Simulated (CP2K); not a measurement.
# CH7BSi2 (SMILES CB1[SiH2][SiH2]1): PBE0/TZV2P-MOLOPT-PBE0-GTH (core potential)

Aim: the energy change on altering one bond length of CH7BSi2 at PBE0/TZV2P-MOLOPT-PBE0-GTH (core potential), from 2 runs. 

The calculation is run with CP2K 2026.2.

### 1 Starting point

The species is CH7BSi2 (11 atoms), meant as a singlet with charge 0. As SMILES, `CB1[SiH2][SiH2]1`. The shape is that of a PBE0-D4/def2-TZVP optimisation.

Bond lengths: C1–B2 1.566 Å, B2–Si3 1.907 Å, B2–Si4 1.907 Å, C1–H5 1.092 Å, C1–H6 1.099 Å, C1–H7 1.092 Å, Si3–H8 1.482 Å, Si3–H9 1.489 Å, Si4–H10 1.489 Å, Si4–H11 1.482 Å. Some angles: C1–B2–Si3 130.2°, C1–B2–Si4 130.2°, Si3–B2–Si4 83.2°, B2–C1–H5 114.1°, B2–C1–H6 106.3°, B2–C1–H7 114.1°, B2–Si3–H8 124.3°, B2–Si3–H9 125.0°, B2–Si4–H10 124.9°, B2–Si4–H11 124.3°. A long bond or contact: Si3–Si4 2.531 Å.

### 2 A single-point energy at PBE0/TZV2P-MOLOPT-PBE0-GTH (core potential)

File run.inp:

```
&FORCE_EVAL
    METHOD QUICKSTEP
    &DFT
        BASIS_SET_FILE_NAME BASIS_MOLOPT_UZH
        BASIS_SET_FILE_NAME BASIS_ADMM_UZH
        POTENTIAL_FILE_NAME POTENTIAL_UZH
        &QS
            METHOD GPW
            EPS_DEFAULT 1.0E-10
        &END QS
        ! plane-wave cutoff in Ry
        &MGRID
            CUTOFF 400
            REL_CUTOFF 50
            NGRIDS 4
        &END MGRID
        ! no periodic images
        &POISSON
            PERIODIC NONE
            POISSON_SOLVER MULTIPOLE
        &END POISSON
        ! self-consistent field
        &SCF
            SCF_GUESS ATOMIC
            EPS_SCF 1.0E-06
            MAX_SCF 80
            ADDED_MOS 3
            &DIAGONALIZATION
                ALGORITHM STANDARD
            &END DIAGONALIZATION
            &MIXING
                METHOD DIRECT_P_MIXING
                ALPHA 0.4
            &END MIXING
        &END SCF
        &XC
            &XC_FUNCTIONAL
                &PBE
                    SCALE_X 0.75
                    SCALE_C 1.0
                &END PBE
            &END XC_FUNCTIONAL
            &HF
                FRACTION 0.25
                &SCREENING
                    EPS_SCHWARZ 1.0E-09
                &END SCREENING
                &MEMORY
                    MAX_MEMORY 1050
                &END MEMORY
            &END HF
        &END XC
        &AUXILIARY_DENSITY_MATRIX_METHOD
            ADMM_TYPE ADMMS
            EXCH_CORRECTION_FUNC PBEX
        &END AUXILIARY_DENSITY_MATRIX_METHOD
        &PRINT
            &MOMENTS
                PERIODIC F
                REFERENCE COM
                MAX_MOMENT 1
            &END MOMENTS
            &MO ON
                ENERGIES T
                OCCUPATION_NUMBERS T
                NDIGITS 6
                &EACH
                    QS_SCF 0
                &END EACH
                ADD_LAST NUMERIC
            &END MO
            &HIRSHFELD OFF
            &END HIRSHFELD
        &END PRINT
    &END DFT
    ! structure
    &SUBSYS
        ! vacuum box
        &CELL
            ABC 9.5 11.8 11.8
            PERIODIC NONE
        &END CELL
        &COORD
            SCALED T
            C    0.47392105   0.66484322   0.50600424
            B    0.45426842   0.53344492   0.49616525
            Si   0.50367895   0.41551271   0.59921610
            Si   0.52383684   0.42955508   0.38580932
            H    0.51913158   0.69266525   0.58645339
            H    0.36787895   0.70175847   0.50190254
            H    0.53338421   0.70251271   0.43630085
            H    0.45125789   0.29748729   0.59138559
            H    0.59400526   0.43019068   0.70129237
            H    0.63212105   0.45668220   0.29870763
            H    0.47210000   0.31190254   0.37179237
        &END COORD
        &KIND C
            BASIS_SET ORB TZV2P-MOLOPT-PBE0-GTH-q4
            BASIS_SET AUX_FIT admm-tzp-q4
            POTENTIAL GTH-PBE0-q4
        &END KIND
        &KIND B
            BASIS_SET ORB TZV2P-MOLOPT-PBE0-GTH-q3
            BASIS_SET AUX_FIT admm-tzp-q3
            POTENTIAL GTH-PBE0-q3
        &END KIND
        &KIND Si
            BASIS_SET ORB TZV2P-MOLOPT-PBE0-GTH-q4
            BASIS_SET AUX_FIT admm-tzp-q4
            POTENTIAL GTH-PBE0-q4
        &END KIND
        &KIND H
            BASIS_SET ORB TZV2P-MOLOPT-PBE0-GTH-q1
            BASIS_SET AUX_FIT admm-tzp-q1
            POTENTIAL GTH-PBE0-q1
        &END KIND
    &END SUBSYS
&END FORCE_EVAL

&GLOBAL
    PROJECT_NAME run
    RUN_TYPE ENERGY
    PRINT_LEVEL MEDIUM
&END GLOBAL
```

Started as:

```console
OMP_NUM_THREADS=1 cp2k.psmp -i run.inp -o run.out
```

The program printed:

```text
CP2K| version string:                                       CP2K version 2026.2
 CP2K| Input file name                                                   run.inp

 GLOBAL| Basis set file name                                    BASIS_MOLOPT_UZH
 GLOBAL| Potential file name                                       POTENTIAL_UZH
 GLOBAL| Coordinate file name                                      __STD_INPUT__
 GLOBAL| Method name                                                        CP2K
 GLOBAL| Project name                                                        run
 GLOBAL| Run type                                                         ENERGY
 GLOBAL| FFT library                                                       FFTW3
 GLOBAL| Diagonalization library                                       ScaLAPACK
 GLOBAL| Global print level                                               MEDIUM
 GLOBAL| Total number of message passing processes                             1
 GLOBAL| Number of threads for this process                                    1
 GLOBAL| CPU model name                                                  UNKNOWN

 CELL| Volume [angstrom^3]:                                          1322.780000
 CELL| Vector a [angstrom]:       9.500     0.000     0.000   |a| =     9.500000
 CELL| Vector b [angstrom]:       0.000    11.800     0.000   |b| =    11.800000
 CELL| Vector c [angstrom]:       0.000     0.000    11.800   |c| =    11.800000
 CELL| Angle (b,c), alpha [degree]:                                    90.000000
 CELL| Angle (a,c), beta  [degree]:                                    90.000000
 CELL| Angle (a,b), gamma [degree]:                                    90.000000
 CELL| Numerically orthorhombic:                                             YES
 CELL| Periodicity                                                          NONE

 GENERATE|  Preliminary Number of Bonds generated:                             0
 GENERATE|  Achieved consistency in connectivity generation.

 PW_GRID| Information for grid number                                          1
 PW_GRID| Cutoff [a.u.]                                                     22.9
 PW_GRID| spherical cutoff:                                                   NO
 PW_GRID|   Bounds   1              0      49                Points:          50
 PW_GRID|   Bounds   2              0      49                Points:          50
 PW_GRID|   Bounds   3              0      49                Points:          50
 PW_GRID| Volume element (a.u.^3)  0.7141E-01     Volume (a.u.^3)      8926.5620
 PW_GRID| Grid span                                                    HALFSPACE

 DFT| Spin restricted Kohn-Sham (RKS) calculation                            RKS
 DFT| Multiplicity                                                             1
 DFT| Number of spin states                                                    1
 DFT| Charge                                                                   0
 DFT| Self-interaction correction (SIC)                                       NO
 DFT| Cutoffs: density                                              1.000000E-10
 DFT|          gradient                                             1.000000E-10
 DFT|          tau                                                  1.000000E-10
 DFT|          cutoff_smoothing_range                               0.000000E+00
 DFT| XC density smoothing                                                  NONE
 DFT| XC derivatives                                                          PW

 FUNCTIONAL| PBE:

 QS| Method:                                                                 GPW
 QS| Density plane wave grid type                        NON-SPHERICAL FULLSPACE
 QS| Number of grid levels:                                                    4
 QS| Density cutoff [a.u.]:                                                200.0
 QS| Multi grid cutoff [a.u.]: 1) grid level                               200.0
 QS|                           2) grid level                                66.7
 QS|                           3) grid level                                22.2
 QS|                           4) grid level                                 7.4
 QS| Grid level progression factor:                                          3.0
 QS| Relative density cutoff [a.u.]:                                        25.0
 QS| Interaction thresholds: eps_pgf_orb:                                1.0E-05
 QS|                         eps_filter_matrix:                          0.0E+00
 QS|                         eps_core_charge:                            1.0E-12
 QS|                         eps_rho_gspace:                             1.0E-10
 QS|                         eps_rho_rspace:                             1.0E-10
 QS|                         eps_gvg_rspace:                             1.0E-05
 QS|                         eps_ppl:                                    1.0E-02
 QS|                         eps_ppnl:                                   1.0E-07

 ADMM| Specific ADMM type specified                                        ADMMS
 ADMM| Density matrix purification method                                   NONE
 ADMM| Orbital projection with charge constrain
 ADMM| Use Merlot (2014) scaling model
 ADMM| eps_filter                                                0.000000000
 ADMM| Exchange functional in correction term                               PBEX

 ATOMIC KIND INFORMATION

  1. Atomic kind: C                                     Number of atoms:       1

     Orbital Basis Set                                  TZV2P-MOLOPT-PBE0-GTH-q4

[... 205 lines left out ...]
  Step     Update method      Time    Convergence         Total energy    Change
[... 1 line left out ...]
  Decoupling Energy:                                              -0.0001522104
[... 2 lines left out ...]
  Decoupling Energy:                                               0.0001767946
[... 1 line left out ...]
  Decoupling Energy:                                               0.0000363966
[... 1 line left out ...]
  Decoupling Energy:                                              -0.0000327759
[... 1 line left out ...]
  Decoupling Energy:                                              -0.0000338786
[... 1 line left out ...]
  Decoupling Energy:                                              -0.0000293431
[... 1 line left out ...]
  Decoupling Energy:                                              -0.0000276691
[... 1 line left out ...]
  Decoupling Energy:                                              -0.0000272376
[... 1 line left out ...]
  Decoupling Energy:                                              -0.0000258097
[... 1 line left out ...]
  Decoupling Energy:                                              -0.0000264641
[... 1 line left out ...]
  Decoupling Energy:                                              -0.0000261873
[... 1 line left out ...]
  Decoupling Energy:                                              -0.0000261998
[... 1 line left out ...]
  Decoupling Energy:                                              -0.0000262209
[... 1 line left out ...]
  Decoupling Energy:                                              -0.0000262204
[... 1 line left out ...]
  Decoupling Energy:                                              -0.0000262205
[... 2 lines left out ...]
  *** SCF run converged in    15 steps ***

  Electronic density on regular grids:        -22.0000000000       -0.0000000000
  Core density on regular grids:               21.9999999970       -0.0000000030
  Total charge density on r-space grids:       -0.0000000030
  Total charge density g-space grids:          -0.0000000030

  Overlap energy of the core charge distribution:               0.00000108488781
  Self energy of the core charge distribution:                -49.68829915181607
  Core Hamiltonian energy:                                     13.87929615648660
  Hartree energy:                                              22.98326493884782
  Exchange-correlation energy:                                 -5.87725098734606
  Hartree-Fock Exchange energy:                                -1.73861839759930

  Total energy:                                               -20.44160635653919

 MO| EIGENVALUES AND OCCUPATION NUMBERS
 MO|
 MO|  Index      Eigenvalue [a.u.]        Eigenvalue [eV]             Occupation
 MO|      1              -0.722888             -19.670785               2.000000
 MO|      2              -0.605786             -16.484286               2.000000
 MO|      3              -0.512120             -13.935486               2.000000
[... 10 lines of this table left out ...]
 MO|     14               0.017394               0.473315               0.000000
 MO| Sum:                                                              22.000000
 MO| E(Fermi):           -0.237251 a.u.         -6.455933 eV
 MO| Band gap:            0.181621 a.u.          4.942151 eV

 !-----------------------------------------------------------------------------!
                     Mulliken Population Analysis

 #  Atom  Element  Kind  Atomic population                           Net charge
       1     C        1          4.210675                             -0.210675
       2     B        2          3.289021                             -0.289021
       3     Si       3          3.759493                              0.240507
[... 7 lines of this table left out ...]
      11     H        4          1.043464                             -0.043464
 # Total charge                             22.000000                  0.000000

 !-----------------------------------------------------------------------------!

 ELECTRIC/MAGNETIC MOMENTS
  Reference Point [Bohr]              8.98362599     10.65287904     11.04516412
  Charges
    Electronic=    -22.00000000    Core=    22.00000000    Total=     0.00000000
  Dipoles are based on the traditional operator.
  Dipole moment [Debye]
    X=  0.1653184E+00 Y=  0.1875995E+00 Z=  0.2552454E-01  Total=      0.2513469

 ENERGY| Total FORCE_EVAL ( QS ) energy [hartree]            -20.441606356539189

 MEMORY| Estimated peak process memory [MiB]                                1201

 -------------------------------------------------------------------------------
 ----                             MULTIGRID INFO                            ----
 -------------------------------------------------------------------------------
 count for grid        1:          35145          cutoff [a.u.]          200.00
 count for grid        2:          35670          cutoff [a.u.]           66.67
 count for grid        3:          26362          cutoff [a.u.]           22.22
 count for grid        4:           8003          cutoff [a.u.]            7.41
 total gridlevel count  :         105180

 -------------------------------------------------------------------------------
 -                                                                             -
 -                                T I M I N G                                  -
 -                                                                             -
 -------------------------------------------------------------------------------
 SUBROUTINE                       CALLS  ASD         SELF TIME        TOTAL TIME
                                MAXIMUM       AVERAGE  MAXIMUM  AVERAGE  MAXIMUM
 CP2K                                 1  1.0    0.167    0.167  101.985  101.985
 qs_energies                          1  2.0    0.000    0.000  100.589  100.589
 scf_env_do_scf                       1  3.0    0.000    0.000   99.643   99.643
 scf_env_do_scf_inner_loop           15  4.0    0.002    0.002   99.643   99.643
 qs_ks_update_qs_env                 15  5.0    0.000    0.000   91.910   91.910
 rebuild_ks_matrix                   15  6.0    0.000    0.000   91.908   91.908
 qs_ks_build_kohn_sham_matrix        15  7.0    0.003    0.003   91.908   91.908
 qs_vxc_create                       30  8.0    0.001    0.001   60.629   60.629
 xc_vxc_pw_create                    30  9.0    0.508    0.508   60.628   60.628
 fft_wrap_pw1pw2                    501 10.8    0.011    0.011   56.071   56.071
 fft_wrap_pw1pw2_200                318 12.2    3.848    3.848   54.341   54.341
 xc_rho_set_and_dset_create          30 10.0    0.631    0.631   35.165   35.165
 xc_pw_derive                       180 11.0    0.003    0.003   34.005   34.005
 fft3d_s                            502 12.8   31.303   31.303   31.318   31.318
 xc_pw_divergence                    30 10.0    0.002    0.002   24.689   24.689
 -------------------------------------------------------------------------------

 -------------------------------------------------------------------------------
```

Run time: 1.7 min. Hardware: 1 thread of Arm Neoverse N1, shared host; peak memory 1.2 GiB.

[end of part 1 of 2]
